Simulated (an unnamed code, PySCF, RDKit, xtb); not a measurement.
# Which structure has the formula CHFINaSi?, part 2 of 2

Only the formula CHFINaSi is given. Aim: find the structure of lowest free energy at 200 K, then its properties.

xtb, the unnamed code and PySCF; isolated molecules. Earlier steps stand in the parts before.

## Step 12: c015ar at CCSD(T)/def2-SVP

input.yaml

```yaml
crystal:
  periodic: [false, false, false]
  atoms:
    - symbol: C
      position_ang: [0.157463, -1.240663, 0.811744]
    - symbol: F
      position_ang: [-0.579604, 0.378084, -1.310782]
    - symbol: I
      position_ang: [0.422647, -2.158104, -3.091995]
    - symbol: Na
      position_ang: [-0.734518, 0.911655, 0.917519]
    - symbol: Si
      position_ang: [0.061563, -1.131922, -0.876048]
    - symbol: H
      position_ang: [0.551533, -2.152913, 1.280859]
basis:
  gaussian: {orbitals: def2-SVP}
correlation: {method: ccsd_t, frozen_orbitals: {I: 4, C: 1, F: 1, Si: 5, H: 0, Na: 1}}
```

Started as:

```console
$ dft run input.yaml --threads 1 --pin off --max-ram 2610MiB --events-out events.jsonl --progress --plain --runs-dir runs
```

Output, cut to the lines that bear on the results:

```text
Warning: RAYON_NUM_THREADS=1 ignored (pool sized by the plan → 1); use --threads N
Functional definition: HF
  name "HF"
[...]
961 factors; integrals over basis functions are off by at most 6.5e-4 eV
[...]
mean field -24084.28984452 eV, -885.0813268680 hartree, gradient 2.1e-6 eV, S^2 0.000000; 0 other end points of the search recorded, 0 dependent functions left out; unrestricted orbitals would lower it
12 core orbitals not correlated: weight in the atoms' cores, before any rotation towards them, 1.000 or more for the frozen orbitals, at most 0.000 for the correlated occupied ones
reference -24084.28984452 eV, -885.0813268680 hartree; 21, 21 occupied and 59, 59 virtual orbitals, 961 factors
second order -14.87007513 eV of doubles, -0.00000000 eV of singles
cycle   1  -14.87217788 eV  change   -2.1e-3 eV  update   1.2e-1
[...]
cycle  10  -15.39076775 eV  change    4.2e-5 eV  update   4.3e-5
perturbative correction -0.53825279 eV, -0.0197804252 hartree
Total energy: -24100.21886506 eV, -885.6667075759 hartree
```

Wall time 18 s (1 thread of Arm Neoverse V1, shared host).

For c015ar, c079a the log finds that unrestricted Hartree-Fock orbitals lie lower, a sign to watch the closed-shell reference there.

## Step 13: Free energies and the winner

Energies in kcal/mol from c922; G adds the thermal terms to the CCSD(T)/def2-SVP + MP2/def2-TZVPP - MP2/def2-SVP energy.

| label | SMILES | spin | r2SCAN-D4/def2-SVP, relaxed | HF/def2-SVP | MP2/def2-SVP | CCSD(T)/def2-SVP + MP2/def2-TZVPP - MP2/def2-SVP | G | share at equilibrium | T1 |
| --- | --- | --- | --- | --- | --- | --- | --- | --- | --- |
| c922 | [CH]1[Si][F][Na][I]1 ‡ | singlet | 0.0 | 0.0 | 0.0 | 0.0 | 0.0 | 97.5 % | 0.013 |
| c079a | [F][Si]1[CH][Na][I]1 ‡ | singlet | 4.2 | 9.5 | 4.0 | 2.0 | 1.5 | 2.4 % | 0.012 |
| c015ar | [I][Si]1[CH][Na][F]1 ‡ | singlet | 3.4 | 10.1 | 3.6 | 3.5 | 3.3 | < 0.1 % | 0.013 |
| c982 | [I][CH]1[Na][F][Si]1 ‡ | singlet | 7.6 | 5.9 | 6.0 | 6.6 | 6.2 | < 0.1 % | 0.013 |

‡ marks the bonded skeleton alone, with all bonds drawn single: no Lewis structure was assigned that passes a check against the bond lengths.

Lowest found: c922, `[CH]1[Si][F][Na][I]1` ‡, a singlet of point group C1. Bond lengths: C1–I3 2.190 Å, F2–Na4 2.139 Å, I3–Na4 2.949 Å, C1–Si5 1.776 Å, F2–Si5 1.747 Å, C1–H6 1.100 Å. Some angles: C1–I3–Na4 60.3°, I3–C1–Si5 132.9°, F2–Na4–I3 89.6°, Na4–F2–Si5 95.8°, C1–Si5–F2 99.9°, I3–C1–H6 106.1°.

```xyz
6

C    -0.9053   -0.2419   -0.8408
F     1.4504   -0.9673    0.2537
I    -1.9585   -0.0193    1.0663
Na    0.7963    0.9969    0.7905
Si    0.6325   -1.0096   -1.2891
H    -1.6439   -0.0182   -1.6245
```

‡ marks the bonded skeleton alone, with all bonds drawn single: no Lewis structure was assigned that passes a check against the bond lengths.

## Step 14: Density, orbitals and dipole (PBE0/def2-TZVPD)

input.yaml

```yaml
basis:
  gaussian:
    orbitals: def2-TZVPD
crystal:
  periodic: [false, false, false]
  atoms:
    - {symbol: C, position_ang: [-0.905272, -0.241930, -0.840818]}
    - {symbol: F, position_ang: [1.450380, -0.967306, 0.253684]}
    - {symbol: I, position_ang: [-1.958543, -0.019317, 1.066271]}
    - {symbol: Na, position_ang: [0.796297, 0.996941, 0.790545]}
    - {symbol: Si, position_ang: [0.632507, -1.009590, -1.289072]}
    - {symbol: H, position_ang: [-1.643940, -0.018219, -1.624460]}
hamiltonian:
  xc: {name: PBE0}
output:
  forces: true
  orbitals: {seedname: orbitals}
```

Started as:

```console
$ dft run input.yaml --threads 1 --pin off --max-ram 2610MiB --events-out events.jsonl --progress --plain --runs-dir runs
```

Output, cut to the lines that bear on the results:

```text
Warning: RAYON_NUM_THREADS=1 ignored (pool sized by the plan → 1); use --threads N
Functional definition: PBE0
  name "PBE0"
[...]
1507 factors; their error is unknown
[...]
mean field -24158.46811507 eV, -887.8073280312 hartree, gradient 2.0e-5 eV, S^2 0.000000; 0 other end points of the search recorded, 0 dependent functions left out
[...]
reference -24158.46816070 eV, -887.8073297080 hartree; 33, 33 occupied and 190, 190 virtual orbitals, 1507 factors
[...]
Atom 1 at     1.450380    -0.967306     0.253684 Å, force    -0.157355    -0.149347    -0.449808 eV/Å
Atom 2 at    -1.958543    -0.019317     1.066271 Å, force     0.299646    -0.047388    -0.455566 eV/Å
Atom 3 at     0.796297     0.996941     0.790545 Å, force    -0.121429     0.093420    -0.006069 eV/Å
Atom 4 at     0.632507    -1.009590    -1.289072 Å, force    -0.130319     0.190434     0.554638 eV/Å
Atom 5 at    -1.643940    -0.018219    -1.624460 Å, force     0.264695    -0.053824     0.285247 eV/Å
Dipole moment:     0.469641     0.939050     0.600318 e Å
```

Run time: 21 s. Hardware: 1 thread of Arm Neoverse V1, shared host; peak memory 0.67 GiB.

## Step 15: Frequencies after a tight-binding relaxation (GFN2-xTB)

start.xyz

```xyz
6
c922
C     -0.905272    -0.241930    -0.840818
F      1.450380    -0.967306     0.253684
I     -1.958543    -0.019317     1.066271
Na     0.796297     0.996941     0.790545
Si     0.632507    -1.009590    -1.289072
H     -1.643940    -0.018219    -1.624460
```

Started as:

```console
$ xtb start.xyz --gfn 2 --ohess tight
```

Output, cut to the lines that bear on the results:

```text
[...]
         ::                     SUMMARY                     ::
         :::::::::::::::::::::::::::::::::::::::::::::::::::::
         :: total energy             -13.154131433610 Eh    ::
         :: gradient norm              0.000078842574 Eh/a0 ::
         :: HOMO-LUMO gap              1.738250959836 eV    ::
         ::.................................................::
         :: SCC energy               -13.210657176551 Eh    ::
         :: -> isotropic ES            0.077918516986 Eh    ::
         :: -> anisotropic ES         -0.003146193133 Eh    ::
         :: -> anisotropic XC          0.000007802272 Eh    ::
         :: -> dispersion             -0.004901806956 Eh    ::
         :: repulsion energy           0.056525742942 Eh    ::
         :: add. restraining           0.000000000000 Eh    ::
         :: total charge              -0.000000000000 e     ::
         :::::::::::::::::::::::::::::::::::::::::::::::::::::
[...]
          | TOTAL ENERGY              -13.154131433610 Eh   |
          | TOTAL ENTHALPY            -13.128539864289 Eh   |
          | TOTAL FREE ENERGY         -13.170633565491 Eh   |
          | GRADIENT NORM               0.000079089478 Eh/α |
[...]
```

## Step 16: Electronic excitations (TD-B3LYP/def2-SVPD)

An in-house driver calls PySCF's response routines at TD-B3LYP/def2-SVPD; it has no typed input.

Output:

```text
coarse grid: 33504 points
cycle   1  E = -884.4933359434  dE = -2.787e+01  |g| = 3.531e+00  |ddm| = 1.102e+01
cycle   2  E = -866.7644900688  dE =  1.773e+01  |g| = 5.592e+00  |ddm| = 2.198e+01
cycle   3  E = -886.2190889655  dE = -1.945e+01  |g| = 1.604e+00  |ddm| = 2.036e+01
cycle   4  E = -886.8055291082  dE = -5.864e-01  |g| = 1.758e+00  |ddm| = 5.104e+00
cycle   5  E = -887.6526093866  dE = -8.471e-01  |g| = 8.000e-01  |ddm| = 1.976e+00
cycle   6  E = -887.8968696788  dE = -2.443e-01  |g| = 4.474e-01  |ddm| = 1.307e+00
cycle   7  E = -887.9562693601  dE = -5.940e-02  |g| = 1.390e-01  |ddm| = 5.585e-01
cycle   8  E = -887.9615706005  dE = -5.301e-03  |g| = 7.605e-02  |ddm| = 2.289e-01
cycle   9  E = -887.9627769993  dE = -1.206e-03  |g| = 1.962e-02  |ddm| = 7.956e-02
cycle  10  E = -887.9628769716  dE = -9.997e-05  |g| = 3.133e-03  |ddm| = 3.146e-02
cycle  11  E = -887.9628800369  dE = -3.065e-06  |g| = 1.775e-03  |ddm| = 7.653e-03
final grid: 65472 points
cycle  12  E = -887.9628323603  dE =  2.127e-06  |g| = 3.171e-03  |ddm| = 7.936e-03
cycle  13  E = -887.9628193478  dE =  1.301e-05  |g| = 7.111e-03  |ddm| = 1.212e-02
cycle  14  E = -887.9628356990  dE = -1.635e-05  |g| = 7.335e-04  |ddm| = 8.089e-03
cycle  15  E = -887.9628358702  dE = -1.712e-07  |g| = 8.387e-05  |ddm| = 1.058e-03
cycle  16  E = -887.9628358725  dE = -2.362e-09  |g| = 1.721e-05  |ddm| = 1.369e-04
cycle  17  E = -887.9628358726  dE = -6.821e-11  |g| = 7.108e-06  |ddm| = 2.449e-05
converged SCF energy = -887.9628358726

Static polarisability (au): isotropic 101.500, principal 77.336 84.973 142.192

Singlet excitations
state   eV       nm        f      main configurations
  1   2.9307    423.1   0.00097   H->L+1 0.72, H->L 0.25
  2   3.0700    403.9   0.01103   H->L 0.74, H->L+1 0.24
  3   3.8277    323.9   0.02047   H-1->L 0.99
  4   3.9464    314.2   0.01556   H-1->L+1 0.61, H->L+2 0.34
  5   4.6193    268.4   0.20170   H->L+2 0.40, H-1->L+1 0.17, H-2->L+1 0.15
  6   4.7025    263.7   0.00995   H->L+3 0.93
  7   4.7610    260.4   0.00989   H-2->L 0.46, H-2->L+1 0.37, H->L+4 0.15
  8   4.8240    257.0   0.02482   H-1->L+2 0.43, H->L+4 0.31, H-2->L 0.17

Triplet excitations (Tamm-Dancoff, eV): 2.3853 2.8225 3.0485
```

The roots found:

| excited state | energy (eV) | strength |
| --- | --- | --- |
| 1 | 2.931 | 0.0010 |
| 2 | 3.070 | 0.0110 |
| 3 | 3.828 | 0.0205 |
| 4 | 3.946 | 0.0156 |
| 5 | 4.619 | 0.2017 |
| 6 | 4.702 | 0.0100 |
| 7 | 4.761 | 0.0099 |
| 8 | 4.824 | 0.0248 |

## Step 17: The cation at the same geometry (PBE0/def2-TZVPD)

input.yaml: that of step 14 with these lines changed.

```diff
@@ -12,6 +12,7 @@
     - {symbol: H, position_ang: [-1.643940, -0.018219, -1.624460]}
+magnetization:
+  spin_polarized: true
+  initial_magnetization: 1
+total_charge: 1
 hamiltonian:
   xc: {name: PBE0}
-output:
-  forces: true
-  orbitals: {seedname: orbitals}
```

Started as:

```console
$ dft run input.yaml --threads 1 --pin off --max-ram 2610MiB --events-out events.jsonl --progress --plain --runs-dir runs
```

Output, cut to the lines that bear on the results:

```text
Warning: RAYON_NUM_THREADS=1 ignored (pool sized by the plan → 1); use --threads N
[... 2 set-up lines as earlier in the session ...]
[...]
1507 factors; their error is unknown
[...]
mean field -24151.11809932 eV, -887.5372199343 hartree, gradient 3.2e-5 eV, S^2 0.784524; 2 other end points of the search recorded, 0 dependent functions left out
reference -24151.11813526 eV, -887.5372212551 hartree; 33, 32 occupied and 190, 191 virtual orbitals, 1507 factors
Total energy: -24151.11813526 eV, -887.5372212551 hartree
```

It took 45 s on 1 thread of Arm Neoverse V1, shared host; peak memory 0.82 GiB.

Difference from the parent: 7.35 eV.

## Step 18: The anion at the same geometry (PBE0/def2-TZVPD)

input.yaml: that of step 17 with these lines changed.

```diff
@@ -12,2 +12,6 @@
     - {symbol: H, position_ang: [-1.643940, -0.018219, -1.624460]}
+hamiltonian:
+  xc: pbe0
+scf:
+  lower_state_search: off
 magnetization:
@@ -15,4 +19,2 @@
   initial_magnetization: 1
-total_charge: 1
-hamiltonian:
-  xc: {name: PBE0}
+total_charge: -1
```

Started as:

```console
$ dft run input.yaml --threads 1 --pin off --max-ram 2610MiB --events-out events.jsonl --progress --plain --runs-dir runs
```

Output, cut to the lines that bear on the results:

```text
Warning: RAYON_NUM_THREADS=1 ignored (pool sized by the plan → 1); use --threads N
[... 2 set-up lines as earlier in the session ...]
[...]
1507 factors; their error is unknown
[...]
mean field -24159.01309547 eV, -887.8273556913 hartree, gradient 2.0e-6 eV, S^2 0.750219; 0 other end points of the search recorded, 0 dependent functions left out
reference -24159.01315469 eV, -887.8273578675 hartree; 34, 33 occupied and 189, 190 virtual orbitals, 1507 factors
Total energy: -24159.01315469 eV, -887.8273578675 hartree
Checks for a lower state left out: stability, starts, cluster_reference, orbital_swaps, neighbouring_geometries, increment
```

Run time: 27 s. Hardware: 1 thread of Arm Neoverse V1, shared host; peak memory 0.74 GiB.

Parent less the species with the added electron: 0.54 eV.

## Step 19: The triplet at the same geometry (PBE0/def2-TZVPD)

input.yaml: that of step 18 with these lines changed.

```diff
@@ -1,4 +1 @@
-basis:
-  gaussian:
-    orbitals: def2-TZVPD
 crystal:
@@ -12,9 +9,9 @@
     - {symbol: H, position_ang: [-1.643940, -0.018219, -1.624460]}
+basis:
+  gaussian:
+    orbitals: def2-TZVPD
+magnetization:
+  spin_polarized: true
+  initial_magnetization: 2
 hamiltonian:
   xc: pbe0
-scf:
-  lower_state_search: off
-magnetization:
-  spin_polarized: true
-  initial_magnetization: 1
-total_charge: -1
```

Started as:

```console
$ dft run input.yaml --threads 1 --pin off --max-ram 2610MiB --events-out events.jsonl --progress --plain --runs-dir runs
```

Output, cut to the lines that bear on the results:

```text
Warning: RAYON_NUM_THREADS=1 ignored (pool sized by the plan → 1); use --threads N
[... 2 set-up lines as earlier in the session ...]
[...]
1507 factors; their error is unknown
[...]
mean field -24156.10917625 eV, -887.7206386282 hartree, gradient 1.4e-5 eV, S^2 2.016216; 7 other end points of the search recorded, 0 dependent functions left out
reference -24156.10924263 eV, -887.7206410677 hartree; 34, 32 occupied and 189, 191 virtual orbitals, 1507 factors
Total energy: -24156.10924263 eV, -887.7206410677 hartree
```

Wall time 75 s (1 thread of Arm Neoverse V1, shared host); peak memory 0.85 GiB.

It lies 2.36 eV above the singlet.

## Step 20: Summary of results

The summary covers parts 1 to 2.

```
                                                     quantity                                                                                value
                                       lowest structure found                                                  [CH]1[Si][F][Na][I]1 ‡, singlet, C1
                                                next finalist                            [F][Si]1[CH][Na][I]1 ‡, singlet, 1.5 kcal/mol higher in G
                    share at equilibrium, among the finalists                                                                               97.5 %
                                                       funnel  63 starts, 28 minima at GFN2-xTB, 20 screening runs, 3 rescued, 6 relaxed, 4 ranked
harmonic wavenumbers, lowest and highest (r2SCAN-D4/def2-SVP)                                                                     80 and 3157 cm⁻¹
                          rotational constants, same geometry                                                        0.1237, 0.03388, 0.02925 cm⁻¹
                              dipole moment (PBE0/def2-TZVPD)                                                                               5.81 D
                                HOMO energy (PBE0/def2-TZVPD)                                                                             -5.63 eV
                                LUMO energy (PBE0/def2-TZVPD)                                                                             -1.38 eV
                              HOMO–LUMO gap (PBE0/def2-TZVPD)                                                                              4.26 eV
                       lowest excitation (TD-B3LYP/def2-SVPD)                                                                  2.93 eV (f = 0.001)
                 strongest of the states computed, same level                                                                  4.62 eV (f = 0.202)
          lowest triplet excitation, same level, Tamm-Dancoff                                                                              2.39 eV
                                   vertical ionisation energy                                                                              7.35 eV
                                   vertical electron affinity                                                                              0.54 eV
                                vertical triplet less singlet                                                                             +2.36 eV
```

What this shows: The lowest structure found is `[CH]1[Si][F][Na][I]1` ‡. Its margin of 1.5 kcal/mol is inside the likely error of CCSD(T)/def2-SVP + MP2/def2-TZVPP - MP2/def2-SVP with harmonic terms (about 1.5 kcal/mol), so the order of the first two is not settled. r2SCAN-D4/def2-SVP, relaxed, HF/def2-SVP and MP2/def2-SVP already put its bonding pattern lowest among the structures in one piece. Spin-orbit coupling, which matters for elements this heavy, is left out. Lowest found is not proven lowest: the search is finite, and each finalist counts with one conformer. Patterns outside the rules of the enumeration were met only by chance. Bonds to the alkali or alkaline-earth atom are largely ionic, and its place along soft bends is ill-defined. The lowest isomer need not be the one that is made and kept in a bottle, which depends on barriers.

‡ marks the bonded skeleton alone, with all bonds drawn single: no Lewis structure was assigned that passes a check against the bond lengths.
